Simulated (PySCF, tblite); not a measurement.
# C5H10BNO: geometry, infrared bands and NMR shifts

Aim: predict the infrared bands and NMR shifts of C5H10BNO (`[NH3+][BH2-]Cc1ccco1`).

Programs: tblite 0.8.0 and PySCF 2.14.0, with density-fitted response routines of our own. Each step states its level of theory. These are calculated values for one molecule in the gas phase, unless marked as measured. Atoms are numbered from 0 throughout.

**1. Starting geometry**

18 atoms, charge 0, multiplicity 1; geometry from: force field or distance geometry start.

Bonds of the start (Å): N0–B1 1.52, B1–C2 1.60, C2–C3 1.48, C3–C4 1.39, C4–C5 1.38, C5–C6 1.40, C6–O7 1.31, O7–C3 1.31, N0–H8 1.06, N0–H9 1.03, N0–H10 1.06, B1–H11 1.21, B1–H12 1.20, C2–H13 1.13, C2–H14 1.12, C4–H15 1.08, C5–H16 1.09, C6–H17 1.09.

**2. Relaxing the molecule with GFN2-xTB**

What the job is given:

```
{"job": {"kind": "relax", "xc": "GFN2-xTB", "basis": "xTB"}, "charge": 0, "multiplicity": 1}
N     -1.716500     0.505200     0.715900
B     -1.862900    -0.412700    -0.486100
C     -0.462600    -0.922500    -1.067200
C      0.696300    -0.192500    -0.502800
C      1.375900    -0.608800     0.640500
C      2.379000     0.328100     0.823300
C      2.259200     1.266100    -0.210400
O      1.249600     0.909800    -0.958700
H     -2.693000     0.613700     1.125600
H     -1.119500     0.136400     1.475300
H     -1.436900     1.483200     0.432700
H     -2.443400    -1.402100    -0.113700
H     -2.567800     0.055700    -1.329900
H     -0.519300    -0.781300    -2.191600
H     -0.398700    -2.025200    -0.903600
H      1.211900    -1.458600     1.287700
H      3.137300     0.375300     1.602500
H      2.902800     2.136700    -0.351100
```

Launch:

```
OMP_NUM_THREADS=1 python probes_run.py task.json out
```

The driver reads the jobs from task.json and runs them one after another.

The log of the run:

```text
step      E/eV     max force
  0    -652.64213    3.349
  1    -653.10295    1.099
  2    -653.16695    0.624
  3    -653.22580    0.548
  4    -653.26303    0.474
  5    -653.28084    0.299
  6    -653.29250    0.240
  7    -653.30238    0.253
  8    -653.30878    0.203
  9    -653.31444    0.163
 10    -653.31882    0.163
 11    -653.32238    0.143
 12    -653.32492    0.116
 13    -653.32708    0.105
 14    -653.32981    0.142
 15    -653.33337    0.167
 16    -653.33729    0.167
 17    -653.34067    0.142
 18    -653.34277    0.110
 19    -653.34379    0.080
 20    -653.34441    0.056
 21    -653.34491    0.060
 22    -653.34543    0.079
 23    -653.34602    0.080
 24    -653.34661    0.056
 25    -653.34717    0.051
 26    -653.34771    0.058
 27    -653.34832    0.084
 28    -653.34906    0.085
 29    -653.34990    0.071
 30    -653.35078    0.078
 31    -653.35164    0.071
 32    -653.35250    0.076
 33    -653.35345    0.080
 34    -653.35459    0.094
 35    -653.35589    0.102
 36    -653.35703    0.077
 37    -653.35778    0.058
 38    -653.35825    0.055
 39    -653.35862    0.047
 40    -653.35897    0.049
 41    -653.35923    0.042
 42    -653.35939    0.030
 43    -653.35950    0.021
 44    -653.35959    0.021
 45    -653.35968    0.022
 46    -653.35978    0.024
 47    -653.35987    0.026
 48    -653.35994    0.024
 49    -653.36000    0.016
 50    -653.36002    0.012
 51    -653.36005    0.013
 52    -653.36008    0.016
 53    -653.36012    0.020
 54    -653.36018    0.019
 55    -653.36024    0.017
 56    -653.36030    0.022
 57    -653.36038    0.025
 58    -653.36048    0.027
 59    -653.36060    0.027
 60    -653.36075    0.033
 61    -653.36098    0.040
 62    -653.36134    0.053
 63    -653.36179    0.053
 64    -653.36225    0.049
 65    -653.36270    0.054
 66    -653.36322    0.067
 67    -653.36391    0.081
 68    -653.36487    0.098
 69    -653.36610    0.106
 70    -653.36766    0.108
 71    -653.36974    0.134
 72    -653.36460    0.321
 73    -653.37388    0.160
 74    -653.37602    0.130
 75    -653.37361    0.500
 76    -653.38293    0.112
 77    -653.38513    0.129
 78    -653.37800    0.509
 79    -653.39036    0.150
 80    -653.39320    0.147
 81    -653.39642    0.399
 82    -653.40384    0.129
 83    -653.40729    0.113
 84    -653.41289    0.230
 85    -653.41638    0.125
 86    -653.41896    0.119
 87    -653.42363    0.213
 88    -653.42679    0.185
 89    -653.42910    0.121
 90    -653.43343    0.173
 91    -653.43646    0.159
 92    -653.43857    0.130
 93    -653.44123    0.141
 94    -653.44491    0.190
 95    -653.44852    0.175
 96    -653.45114    0.167
 97    -653.45408    0.117
 98    -653.45623    0.207
 99    -653.45767    0.092
100    -653.45846    0.064
101    -653.45945    0.064
102    -653.46014    0.068
103    -653.46061    0.048
104    -653.46094    0.061
105    -653.46124    0.054
106    -653.46163    0.041
107    -653.46207    0.051
108    -653.46272    0.052
109    -653.46339    0.058
110    -653.46398    0.053
111    -653.46454    0.057
112    -653.46524    0.069
113    -653.46628    0.076
114    -653.46785    0.103
115    -653.46991    0.130
116    -653.47202    0.119
117    -653.47291    0.165
118    -653.47421    0.247
119    -653.47701    0.149
120    -653.47947    0.107
121    -653.48373    0.169
122    -653.48755    0.162
123    -653.49048    0.249
124    -653.49338    0.180
125    -653.49602    0.104
126    -653.49825    0.112
127    -653.50008    0.105
128    -653.50159    0.084
129    -653.50252    0.070
130    -653.50295    0.083
131    -653.50333    0.048
132    -653.50360    0.044
133    -653.50376    0.033
134    -653.50391    0.034
135    -653.50402    0.022
136    -653.50407    0.012
137    -653.50410    0.012
138    -653.50412    0.012
139    -653.50413    0.006
```

The steps of the relaxation: (not every step is listed)

| step | energy from step 0 (eV) | largest force (eV/Å) |
| --- | --- | --- |
| 0 | 0.0000 | 3.3488 |
| 1 | -0.4608 | 1.0994 |
| 2 | -0.5248 | 0.6238 |
| 3 | -0.5837 | 0.5475 |
| 4 | -0.6209 | 0.4740 |
| 5 | -0.6387 | 0.2991 |
| 6 | -0.6504 | 0.2405 |
| 7 | -0.6603 | 0.2534 |
| 8 | -0.6667 | 0.2032 |
| 20 | -0.7023 | 0.0562 |
| 32 | -0.7104 | 0.0757 |
| 44 | -0.7175 | 0.0210 |
| 56 | -0.7182 | 0.0220 |
| 68 | -0.7227 | 0.0979 |
| 80 | -0.7511 | 0.1470 |
| 92 | -0.7964 | 0.1298 |
| 104 | -0.8188 | 0.0613 |
| 116 | -0.8299 | 0.1186 |
| 128 | -0.8595 | 0.0842 |
| 134 | -0.8618 | 0.0339 |
| 135 | -0.8619 | 0.0222 |
| 136 | -0.8619 | 0.0124 |
| 137 | -0.8620 | 0.0124 |
| 138 | -0.8620 | 0.0121 |
| 139 | -0.8620 | 0.0060 |

Distances of close pairs at the start and the end, largest changes first:

| bond | before (Å) | after (Å) | change (Å) |
| --- | --- | --- | --- |
| N0–B1 | 1.519 | 1.640 | +0.121 |
| N0–H8 | 1.065 | 1.013 | -0.051 |
| C6–O7 | 1.306 | 1.357 | +0.051 |
| C3–O7 | 1.315 | 1.366 | +0.051 |
| C5–C6 | 1.401 | 1.355 | -0.046 |
| B1–C2 | 1.600 | 1.645 | +0.046 |
| N0–H10 | 1.056 | 1.014 | -0.042 |
| C2–H13 | 1.135 | 1.094 | -0.041 |

The next job starts from the end point, and lists it.

**3. Vibrational analysis with GFN2-xTB**

What the job is given:

```
{"job": {"kind": "ir", "xc": "GFN2-xTB", "basis": "xTB"}, "charge": 0, "multiplicity": 1}
N     -1.955203     1.045183    -0.022674
B     -1.859151    -0.590477    -0.100846
C     -0.495858    -0.862636    -0.981132
C      0.718298    -0.378220    -0.288460
C      1.755533    -1.033151     0.305746
C      2.602296    -0.042344     0.867232
C      2.028198     1.151033     0.582482
O      0.880336     0.967101    -0.117961
H     -2.599745     1.341789     0.700579
H     -1.008806     1.370510     0.178729
H     -2.247793     1.409750    -0.922420
H     -1.763842    -0.975612     1.020956
H     -2.840363    -0.970562    -0.655396
H     -0.574076    -0.366122    -1.952359
H     -0.371854    -1.926869    -1.170351
H      1.900304    -2.093232     0.341349
H      3.513764    -0.203155     1.406780
H      2.309201     2.163331     0.796090
```

The log of the run:

```text
mode    cm-1     km/mol
  1      60.8      9.85
  2     139.1     15.43
  3     148.2     23.54
  4     209.3      1.05
  5     275.0     24.97
  6     310.6      2.32
  7     393.2      7.96
  8     578.4      0.72
  9     614.2      7.40
 10     648.1     10.50
 11     657.6     23.27
 12     682.1     13.76
 13     716.7     35.08
 14     729.8      8.14
 15     809.5     10.99
 16     811.5      6.27
 17     843.4      0.77
 18     851.6      2.02
 19     861.9     13.29
 20     934.2     28.20
 21     958.2     64.36
 22    1002.6     44.70
 23    1037.9     19.72
 24    1072.7     43.87
 25    1101.3    182.00
 26    1125.5      2.17
 27    1140.0      7.27
 28    1199.4     27.67
 29    1228.2     98.22
 30    1235.2     52.55
 31    1241.4     66.82
 32    1250.0    161.33
 33    1365.7     20.55
 34    1475.6     29.01
 35    1482.1     31.33
 36    1500.4     45.82
 37    1513.0     70.50
 38    1600.9     39.19
 39    2468.4    267.69
 40    2476.8    222.71
 41    2942.4     90.78
 42    3029.5     39.65
 43    3158.9     12.96
 44    3175.0     42.38
 45    3187.6     23.13
 46    3315.9    132.90
 47    3432.4     11.65
 48    3450.9      9.85
```

Which atoms move in the most intense modes:

| cm⁻¹ | km/mol | atoms |
| --- | --- | --- |
| 1101 | 182.0 | H11 26 %, H12 16 %, B1 13 %, H15 12 % |
| 1228 | 98.2 | H14 33 %, C3 10 % |
| 1250 | 161.3 | H12 24 %, H11 22 %, H9 16 %, H10 11 % |
| 1513 | 70.5 | C6 36 %, C5 28 %, C3 19 % |
| 2468 | 267.7 | H12 46 %, H11 44 %, B1 10 % |
| 2477 | 222.7 | H11 49 %, H12 47 % |
| 2942 | 90.8 | H13 93 % |
| 3316 | 132.9 | H9 94 % |

**4. NMR shieldings: PBE0/pcSseg-1**

Settings changed since step 3:

```diff
@@ -1,2 +1,2 @@
-{"job": {"kind": "ir", "xc": "GFN2-xTB", "basis": "xTB"}, "charge": 0, "multiplicity": 1}
+{"job": {"kind": "nmr", "xc": "PBE0", "basis": "pcSseg-1"}, "charge": 0, "multiplicity": 1}
 N     -1.955203     1.045183    -0.022674
```

With the program's defaults for keys left out, this is: GIAO PBE0/pcSseg-1 NMR shielding, non-relativistic, gas phase.

The log of the run:

```text
coarse grid: 14864 points
cycle   1  E = -350.7802982087  dE =  1.304e+00  |g| = 5.612e-01  |ddm| = 3.784e+00
cycle   2  E = -350.7801796119  dE =  1.186e-04  |g| = 5.964e-01  |ddm| = 1.132e+00
cycle   3  E = -350.8632995329  dE = -8.312e-02  |g| = 8.602e-02  |ddm| = 5.361e-01
cycle   4  E = -350.8646997862  dE = -1.400e-03  |g| = 3.522e-02  |ddm| = 8.987e-02
cycle   5  E = -350.8649808786  dE = -2.811e-04  |g| = 8.605e-03  |ddm| = 3.369e-02
cycle   6  E = -350.8649943173  dE = -1.344e-05  |g| = 4.678e-03  |ddm| = 1.140e-02
cycle   7  E = -350.8649988979  dE = -4.581e-06  |g| = 9.247e-04  |ddm| = 3.979e-03
final grid: 143168 points
cycle   8  E = -350.9179128086  dE = -4.037e-05  |g| = 1.401e-02  |ddm| = 3.848e-02
cycle   9  E = -350.9178591824  dE =  5.363e-05  |g| = 2.219e-02  |ddm| = 2.309e-02
cycle  10  E = -350.9179501707  dE = -9.099e-05  |g| = 2.687e-03  |ddm| = 1.452e-02
cycle  11  E = -350.9179518694  dE = -1.699e-06  |g| = 3.625e-04  |ddm| = 2.565e-03
cycle  12  E = -350.9179518937  dE = -2.432e-08  |g| = 1.746e-04  |ddm| = 4.215e-04
cycle  13  E = -350.9179519011  dE = -7.392e-09  |g| = 3.292e-05  |ddm| = 1.642e-04
cycle  14  E = -350.9179519013  dE = -2.085e-10  |g| = 1.567e-05  |ddm| = 3.940e-05
converged SCF energy = -350.9179519013

GIAO shielding tensors (ppm)
atom      isotropic    diamagn.    paramagn.     s11        s22        s33       span
  0 N      225.088     316.880     -91.792    212.065    225.183    238.016     25.951
  1 B      119.336     186.505     -67.169    107.375    118.647    131.987     24.612
  2 C      162.308     245.802     -83.495    152.844    158.221    175.858     23.014
  3 C       13.059     258.025    -244.966    -76.156     22.693     92.640    168.796
  4 C       78.611     253.509    -174.898     -0.638     82.721    153.751    154.390
  5 C       67.373     258.247    -190.874    -24.271     65.352    161.039    185.310
  6 C       44.855     250.070    -205.215    -28.010     57.333    105.243    133.253
  7 O       47.711     400.509    -352.798    -54.292    -33.268    230.691    284.984
  8 H       29.055      28.244       0.811     22.411     24.526     40.227     17.815
  9 H       26.184      32.392      -6.208     15.415     23.685     39.452     24.037
 10 H       29.148      29.305      -0.157     23.752     25.093     38.597     14.845
 11 H       29.718      29.889      -0.172     26.031     29.922     33.200      7.170
 12 H       29.374      29.927      -0.554     25.462     29.641     33.018      7.556
 13 H       30.201      30.617      -0.417     26.997     27.933     35.673      8.676
 14 H       29.506      30.622      -1.116     24.185     29.071     35.262     11.077
 15 H       25.531      33.553      -8.021     22.779     25.688     28.127      5.348
 16 H       25.085      31.101      -6.016     23.493     25.435     26.327      2.833
 17 H       24.483      30.212      -5.729     21.605     24.952     26.892      5.287
```

Wall time 48 s (1 thread of Arm Neoverse N1, shared host); peak memory 0.88 GiB.

Shifts follow as δ = σ(reference) − σ, with reference shieldings (ppm) from runs at the same level and on the same kind of geometry: ¹H TMS 31.72, ¹³C TMS 186.9, ¹⁵N NH3 267.7, ¹⁷O H2O 336.1, ¹¹B BF3·OEt2 100.1. The references are single molecules in the gas phase, so shifts against H2O, NH3, PH3, H3PO4 or CFCl3 are not on the usual liquid scales and can be off by tens of ppm. Atoms listed in one row are averaged.

| atoms | environment | σ (ppm) | δ (ppm) | δ scaled to CDCl3 |
| --- | --- | --- | --- | --- |
| C3 | substituted aromatic carbon next to the ring oxygen | 13.1 | 173.9 | 167.8 |
| C6 | aromatic CH next to the ring oxygen | 44.9 | 142.1 | 136.7 |
| C5 | aromatic CH | 67.4 | 119.6 | 114.8 |
| C4 | aromatic CH | 78.6 | 108.3 | 103.8 |
| C2 | sp3 CH2 bonded to B, on an aromatic ring | 162.3 | 24.6 | 22.1 |
| H17 | hydrogen on an aromatic CH next to the ring oxygen | 24.48 | 7.23 | 6.93 |
| H16 | hydrogen on an aromatic CH | 25.09 | 6.63 | 6.36 |
| H15 | hydrogen on an aromatic CH | 25.53 | 6.19 | 5.94 |
| H8, H9, H10 | hydrogen on a donor nitrogen of a Lewis adduct | 28.13 | 3.59 | – |
| H11, H12 | hydrogen on a boron bonded to C, N | 29.55 | 2.17 | – |
| H13, H14 | hydrogen on an sp3 CH2 bonded to B, on an aromatic ring | 29.85 | 1.86 | 1.86 |
| N0 | donor nitrogen of a Lewis adduct | 225.1 | 42.6 | – |
| B1 | boron bonded to C, N, 2 H | 119.3 | -19.3 | – |
| O7 | aromatic ring oxygen | 47.7 | 288.4 | – |

The scaled column applies a straight-line fit of computed shieldings to shifts measured in CDCl3 (root-mean-square error 0.16 ppm for H, 1.9 ppm for C).

Charges from the same density, by scheme (e):

| atoms | Mulliken | IAO | Hirshfeld | ESP fit |
| --- | --- | --- | --- | --- |
| N0 | -0.34 | -0.43 | -0.09 | -0.65 |
| B1 | 0.04 | -0.20 | -0.03 | 0.54 |
| C2 | -0.28 | -0.40 | -0.16 | -0.60 |
| C3 | 0.12 | 0.19 | 0.07 | 0.33 |
| C4 | -0.17 | -0.25 | -0.10 | -0.33 |
| C5 | -0.14 | -0.21 | -0.09 | -0.22 |
| C6 | 0.14 | -0.03 | -0.02 | -0.15 |
| O7 | -0.46 | -0.27 | -0.06 | -0.17 |

Mayer bond orders: N0–B1 0.61, B1–C2 0.88, C2–C3 1.04, C3–C4 1.60, C4–C5 1.26, C5–C6 1.64, C6–O7 1.03, O7–C3 0.98.

Ring of atoms C3, C4, C5, C6, O7: NICS(0) -11.4, NICS(1) -9.6, NICS(1)zz -24.5 ppm (means of both faces).

**5. Outcome**

```
                                                              quantity                                   value
                             strongest single infrared mode (GFN2-xTB)                   2468 cm⁻¹, 268 km/mol
                                          zero-point energy (GFN2-xTB)                           92.1 kcal/mol
                                ¹³C shifts against TMS (PBE0/pcSseg-1)    173.9, 142.1, 119.6, 108.3, 24.6 ppm
¹H shifts against TMS (PBE0/pcSseg-1, means over atoms taken as alike)  7.23, 6.63, 6.19, 3.59, 2.17, 1.86 ppm
                                ¹⁵N shifts against NH3 (PBE0/pcSseg-1)                                42.6 ppm
                           ¹¹B shifts against BF3·OEt2 (PBE0/pcSseg-1)                               -19.3 ppm
                                ¹⁷O shifts against H2O (PBE0/pcSseg-1)                               288.4 ppm
```

Relaxing lowered the energy by 0.862 eV in 139 steps; the close pair that moved most is N0–B1, from 1.519 to 1.640 Å. No mode is imaginary among the 48: a minimum at this level. The strongest single mode, at 2468 cm⁻¹, moves mainly H12 and H11. Unscaled tight-binding wavenumbers are off by several per cent, some by more. Its intensities can rank the bands wrongly. At PBE0/pcSseg-1: The largest span, 285 ppm, is at O7, where the paramagnetic term is -353 ppm. NICS(1)zz of -24 ppm above the planar ring from C3 marks a diatropic (aromatic) ring current.
